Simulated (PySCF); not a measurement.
# C₅H₆ClPS: a tour of settings, part 2 of 2

PySCF 2.14.0. Atoms count from 0. Earlier steps stand in the parts before.

## Step 4: NMR shieldings: wB97X/pcSseg-1

Job settings and geometry (Å):

```
{"job": {"kind": "nmr", "xc": "wB97X", "basis": "pcSseg-1", "pop": false, "scf": {"max_cycle": 2}}, "charge": 0, "multiplicity": 1}
C     -1.943123    -0.564373     0.500953
C     -1.204816     0.254683    -0.555592
C      0.276183     0.206828    -0.320597
C      0.981368     1.275819     0.113185
S      2.667207     1.080388     0.384704
C      2.658505    -0.589265    -0.075852
Cl     4.151453    -1.436146    -0.021689
P      1.181327    -1.311502    -0.561398
H     -1.599553    -1.597111     0.478033
H     -1.756217    -0.160618     1.493494
H     -3.013603    -0.548331     0.312364
H     -1.426166    -0.154960    -1.543753
H     -1.547309     1.291073    -0.530052
H      0.574068     2.253043     0.304033
```

Method: GIAO wB97X/pcSseg-1 NMR shielding, non-relativistic, gas phase.

The log of the run:

```text
final grid: 123696 points
cycle   1  E = -1393.6561784328  dE =  1.640e+00  |g| = 4.748e-01  |ddm| = 3.764e+00
cycle   2  E = -1393.6509619241  dE =  5.217e-03  |g| = 5.723e-01  |ddm| = 9.506e-01
SCF not converged, last energy = -1393.6509619241
```

It took 6.8 s on 1 thread of Arm Neoverse V2, shared host; peak memory 0.9 GiB.

Why it failed: The cap of 2 cycles ended the SCF at a gradient of 5.7e-01. Cure: raise the cap. Numbers printed on the way are no properties of the molecule.

## Step 5: J couplings: LC-wPBE/IGLO-II

Same as in step 4 but for these lines:

```diff
@@ -1,2 +1,2 @@
-{"job": {"kind": "nmr", "xc": "wB97X", "basis": "pcSseg-1", "pop": false, "scf": {"max_cycle": 2}}, "charge": 0, "multiplicity": 1}
+{"job": {"kind": "j", "xc": "LC-wPBE", "basis": "IGLO-II", "scf": {"guess": "sap"}}, "charge": 0, "multiplicity": 1}
 C     -1.943123    -0.564373     0.500953
```

Level: LC-wPBE/IGLO-II indirect spin-spin coupling, non-relativistic, gas phase.

The log of the run:

```text
final grid: 123696 points
cycle   1  E = -1242.1306016035  dE =  1.338e+02  |g| = 1.686e+01  |ddm| = 8.471e+01
cycle   2  E = -995.6633438663  dE =  2.465e+02  |g| = 2.514e+01  |ddm| = 8.996e+01
cycle   3  E = -1343.7649008875  dE = -3.481e+02  |g| = 1.164e+01  |ddm| = 3.282e+01
cycle   4  E = -1365.6049862054  dE = -2.184e+01  |g| = 8.038e+00  |ddm| = 2.812e+01
cycle   5  E = -1388.9454704689  dE = -2.334e+01  |g| = 3.861e+00  |ddm| = 2.511e+01
cycle   6  E = -1390.2275150266  dE = -1.282e+00  |g| = 3.185e+00  |ddm| = 6.232e+00
cycle   7  E = -1393.1688733499  dE = -2.941e+00  |g| = 8.054e-01  |ddm| = 5.173e+00
cycle   8  E = -1393.3127551872  dE = -1.439e-01  |g| = 4.023e-01  |ddm| = 9.598e-01
cycle   9  E = -1393.3492815968  dE = -3.653e-02  |g| = 1.240e-01  |ddm| = 3.783e-01
cycle  10  E = -1393.3532064867  dE = -3.925e-03  |g| = 4.429e-02  |ddm| = 1.199e-01
cycle  11  E = -1393.3538596668  dE = -6.532e-04  |g| = 1.658e-02  |ddm| = 6.972e-02
cycle  12  E = -1393.3539310623  dE = -7.140e-05  |g| = 5.604e-03  |ddm| = 1.909e-02
cycle  13  E = -1393.3539429059  dE = -1.184e-05  |g| = 1.945e-03  |ddm| = 7.740e-03
cycle  14  E = -1393.3539452177  dE = -2.312e-06  |g| = 8.906e-04  |ddm| = 4.032e-03
cycle  15  E = -1393.3539457785  dE = -5.608e-07  |g| = 2.724e-04  |ddm| = 2.203e-03
cycle  16  E = -1393.3539459012  dE = -1.226e-07  |g| = 1.270e-04  |ddm| = 1.038e-03
cycle  17  E = -1393.3539459185  dE = -1.729e-08  |g| = 4.529e-05  |ddm| = 4.938e-04
cycle  18  E = -1393.3539459204  dE = -1.917e-09  |g| = 1.594e-05  |ddm| = 1.343e-04
cycle  19  E = -1393.3539459206  dE = -2.333e-10  |g| = 6.796e-06  |ddm| = 4.783e-05
converged SCF energy = -1393.3539459206

Indirect spin-spin couplings (Hz)
  i      j    bonds     total        FC       PSO       DSO        SD
  0 C    1 C    1     26.385    26.173     0.018     0.194         -
  0 C    2 C    2     -2.342    -2.150    -0.255     0.062         -
  0 C    3 C    3      2.243     2.189     0.065    -0.012         -
  0 C    5 C    4     -1.303    -1.290     0.014    -0.028         -
  0 C    7 P    3      8.032     8.058    -0.355     0.029     0.301
  0 C    8 H    1    109.192   107.622     0.837     0.733         -
  0 C    9 H    1    110.359   108.824     0.829     0.706         -
  0 C   10 H    1    106.937   105.351     0.932     0.655         -
  0 C   11 H    2     -5.709    -5.739     0.177    -0.147         -
  0 C   12 H    2     -4.306    -4.334     0.190    -0.162         -
  0 C   13 H    4     -1.733    -1.729     0.077    -0.081         -
  1 C    2 C    1     36.575    37.306    -1.024     0.293         -
  1 C    3 C    2      3.563     3.755    -0.218     0.026         -
  1 C    4 S    3      0.225     0.444    -0.204    -0.016         -
  1 C    5 C    3      5.586     5.616     0.012    -0.042         -
  1 C    7 P    2     27.547    28.209    -0.795     0.025     0.107
  1 C    8 H    2     -4.739    -4.813     0.162    -0.088         -
  1 C    9 H    2     -4.742    -4.787     0.156    -0.110         -
  1 C   10 H    2     -3.424    -3.474     0.191    -0.142         -
  1 C   11 H    1    112.150   110.606     0.584     0.959         -
  1 C   12 H    1    112.135   110.618     0.557     0.961         -
  1 C   13 H    3      5.283     5.336    -0.141     0.089         -
  2 C    3 C    1     61.819    69.861    -8.367     0.324         -
  2 C    4 S    2     -1.434    -1.090    -0.349     0.005         -
  2 C    5 C    2      5.687     5.345     0.234     0.108         -
  2 C    7 P    1    -64.507   -47.684   -28.353     0.315    11.215
  2 C    8 H    3      3.213     3.208    -0.237     0.242         -
  2 C    9 H    3      2.443     2.344    -0.128     0.227         -
  2 C   10 H    3     10.489    10.497     0.293    -0.300         -
  2 C   11 H    2     -7.028    -6.965    -0.195     0.132         -
  2 C   12 H    2     -5.182    -5.007    -0.258     0.082         -
  2 C   13 H    2     -0.254     1.105    -1.135    -0.224         -
  3 C    4 S    1    -19.802   -14.073    -5.781     0.052         -
  3 C    5 C    2      9.947    10.048    -0.185     0.084         -
  3 C    7 P    2    -23.903   -10.618     0.646     0.015   -13.947
  3 C    8 H    4     -0.237    -0.266     0.181    -0.152         -
  3 C    9 H    4     -0.223    -0.255    -0.120     0.152         -
  3 C   10 H    4      0.338     0.327     0.241    -0.231         -
  3 C   11 H    3      6.605     6.647     0.214    -0.256         -
  3 C   12 H    3      7.129     7.294    -0.427     0.262         -
  3 C   13 H    1    157.654   157.121    -0.611     1.144         -
  4 S    5 C    1    -27.720   -20.475    -7.313     0.068         -
  4 S    7 P    2     -8.834    -5.960    -9.304    -0.009     6.440
  4 S   12 H    4     -0.169    -0.112    -0.005    -0.053         -
  4 S   13 H    2     11.595    12.607    -0.961    -0.051         -
  5 C    7 P    1    -89.750   -74.360   -47.961     0.358    32.213
  5 C   10 H    5     -0.271    -0.236     0.182    -0.217         -
  5 C   11 H    4     -1.740    -1.663     0.110    -0.187         -
  5 C   12 H    4      0.528     0.642     0.106    -0.219         -
  5 C   13 H    3      9.390     9.438     0.349    -0.397         -
  7 P    8 H    4     -1.230    -1.209    -0.598     0.515     0.062
  7 P    9 H    4     -0.320    -0.623     0.027    -0.062     0.337
  7 P   11 H    3      5.347     6.109    -0.990     0.175     0.054
  7 P   12 H    3     15.682    15.706     0.214    -0.515     0.276
  7 P   13 H    3      3.424     4.265     0.183    -0.667    -0.356
  8 H    9 H    2    -13.782   -13.804     2.342    -2.320         -
  8 H   10 H    2    -13.850   -13.847     2.506    -2.509         -
  8 H   11 H    3      3.828     3.847     0.229    -0.247         -
  8 H   12 H    3     12.837    12.948     2.561    -2.672         -
  9 H   10 H    2    -13.603   -13.566     2.553    -2.589         -
  9 H   11 H    3     13.097    13.211     2.589    -2.704         -
  9 H   12 H    3      4.056     4.112     0.264    -0.319         -
  9 H   13 H    5      0.174     0.120    -0.362     0.416         -
 10 H   11 H    3      3.600     3.667     0.261    -0.329         -
 10 H   12 H    3      3.008     3.101     0.326    -0.420         -
 10 H   13 H    5     -0.240    -0.207     0.664    -0.697         -
 11 H   12 H    2    -13.469   -13.526     2.032    -1.975         -
 11 H   13 H    4     -1.951    -1.882     1.003    -1.072         -
 12 H   13 H    4     -0.286    -0.497    -1.624     1.836         -
```

It took 96 s on 1 thread of Arm Neoverse V2, shared host; peak memory 1.2 GiB.

The run ended normally, but its values are not to be used for the molecule: the state lies near a triplet instability (lowest triplet Hessian root 0.036 Eh), which can inflate the couplings, so they are set aside. Its HOMO lies at -9.18 eV, against -7.85 eV in step 3 (CAM-B3LYP/IGLO-II), a different level, so the two don't compare directly.

## Step 6: TDDFT and polarisability: B3LYP/ANO-RCC-VDZP

Same as in step 5 but for these lines:

```diff
@@ -1,2 +1,2 @@
-{"job": {"kind": "j", "xc": "LC-wPBE", "basis": "IGLO-II", "scf": {"guess": "sap"}}, "charge": 0, "multiplicity": 1}
+{"job": {"kind": "uv", "xc": "B3LYP", "basis": "ANO-RCC-VDZP", "nstates": 1, "ntriplets": 0, "tda": true}, "charge": 0, "multiplicity": 1}
 C     -1.943123    -0.564373     0.500953
```

Method: TDA B3LYP/ANO-RCC-VDZP, vertical, gas phase, core orbitals frozen in the response.

The log of the run:

```text
coarse grid: 14024 points
cycle   1  E = -1393.1127930374  dE =  1.246e+00  |g| = 4.297e-01  |ddm| = 5.521e+00
cycle   2  E = -1393.0277038724  dE =  8.509e-02  |g| = 6.895e-01  |ddm| = 1.237e+00
cycle   3  E = -1393.1538461401  dE = -1.261e-01  |g| = 1.850e-01  |ddm| = 1.012e+00
cycle   4  E = -1393.1639165245  dE = -1.007e-02  |g| = 4.671e-02  |ddm| = 2.806e-01
cycle   5  E = -1393.1643837830  dE = -4.673e-04  |g| = 2.209e-02  |ddm| = 6.813e-02
cycle   6  E = -1393.1645057065  dE = -1.219e-04  |g| = 6.440e-03  |ddm| = 2.829e-02
cycle   7  E = -1393.1645163664  dE = -1.066e-05  |g| = 1.630e-03  |ddm| = 8.554e-03
cycle   8  E = -1393.1645170836  dE = -7.172e-07  |g| = 6.241e-04  |ddm| = 2.766e-03
final grid: 123696 points
cycle   9  E = -1393.1676504006  dE = -2.728e-05  |g| = 5.707e-03  |ddm| = 3.364e-02
cycle  10  E = -1393.1676392453  dE =  1.116e-05  |g| = 8.484e-03  |ddm| = 1.450e-02
cycle  11  E = -1393.1676586356  dE = -1.939e-05  |g| = 1.428e-03  |ddm| = 1.044e-02
cycle  12  E = -1393.1676591906  dE = -5.550e-07  |g| = 2.567e-04  |ddm| = 1.852e-03
cycle  13  E = -1393.1676592058  dE = -1.515e-08  |g| = 1.253e-04  |ddm| = 4.527e-04
cycle  14  E = -1393.1676592100  dE = -4.251e-09  |g| = 3.691e-05  |ddm| = 1.828e-04
cycle  15  E = -1393.1676592104  dE = -3.242e-10  |g| = 1.726e-05  |ddm| = 5.962e-05
converged SCF energy = -1393.1676592104

Static polarisability (au): isotropic 105.866, principal 63.910 110.694 142.994

Singlet excitations
state   eV       nm        f      main configurations
  1   4.6912    264.3   0.07475   H-1->L 0.52, H->L 0.36
```

Wall time 21 s (1 thread of Arm Neoverse V2, shared host); peak memory 0.74 GiB.

Frontier orbitals and where they lie:

```
orbital     eV                       atoms
 HOMO−3  -8.58    Cl6 63 %, P7 9 %, C5 8 %
 HOMO−2  -7.88   P7 60 %, C2 11 %, S4 10 %
 HOMO−1  -6.94   S4 36 %, C2 24 %, P7 16 %
   HOMO  -6.47  P7 29 %, C5 25 %, Cl6 18 %
   LUMO  -1.66   P7 33 %, C5 32 %, S4 17 %
 LUMO+1  -0.32   S4 32 %, P7 16 %, C5 11 %
 LUMO+2  -0.08   C2 24 %, C3 20 %, P7 14 %
```

With each of the 1 states as a Gaussian band of 0.4 eV half-width at 1/e, the curve within the window shown has maxima at 264 nm (ε 3,000) L/(mol cm). Beyond the last state computed it falls off for lack of states. The curve at chosen wavelengths:

```
 nm  ε (L/mol/cm)
248          1725
250          1983
252          2231
254          2459
257          2743
259          2883
261          2976
263          3022
265          3019
267          2971
270          2821
272          2679
274          2511
276          2324
278          2125
280          1922
283          1619
285          1426
287          1243
289          1074
291           920
293           781
296           602
298           501
300           415
302           340
```

Further results of this job:

```
           property  computed
  dipole moment (D)      2.51
polarisability (Å³)     15.69
 HOMO–LUMO gap (eV)      4.80
      −ε(HOMO) (eV)      6.47
```

## Step 7: Results

The summary covers parts 1 to 2.

```
                                                                  quantity                                            value
                                ¹³C shifts against TMS (CAM-B3LYP/IGLO-II)              202.4, 180.1, 138.7, 32.5, 23.5 ppm
¹H shifts against TMS (CAM-B3LYP/IGLO-II, means over atoms taken as alike)                             7.22, 2.93, 1.43 ppm
                                ³¹P shifts against PH3 (CAM-B3LYP/IGLO-II)                                        525.4 ppm
                                   shieldings of S, Cl (CAM-B3LYP/IGLO-II)                          S4 150.5, Cl6 706.9 ppm
                                       lowest singlet (B3LYP/ANO-RCC-VDZP)                      4.69 eV (264 nm), f = 0.075
                                             property runs in this session  5, of which 1 failed and 2 gave unsound results
```

**Reading.** Single values in the summary come from the first run of each kind that ended normally (CAM-B3LYP/IGLO-II; B3LYP/ANO-RCC-VDZP), which need not be the best level. At CAM-B3LYP/IGLO-II: Shielding is most anisotropic at P7 (span 556 ppm, paramagnetic term -897 ppm). NICS(1)zz of -20 ppm above the planar ring from C2 marks a diatropic (aromatic) ring current. The lowest singlet, at 4.69 eV, is HOMO−1→LUMO 0.52, HOMO→LUMO 0.36 and is bright.
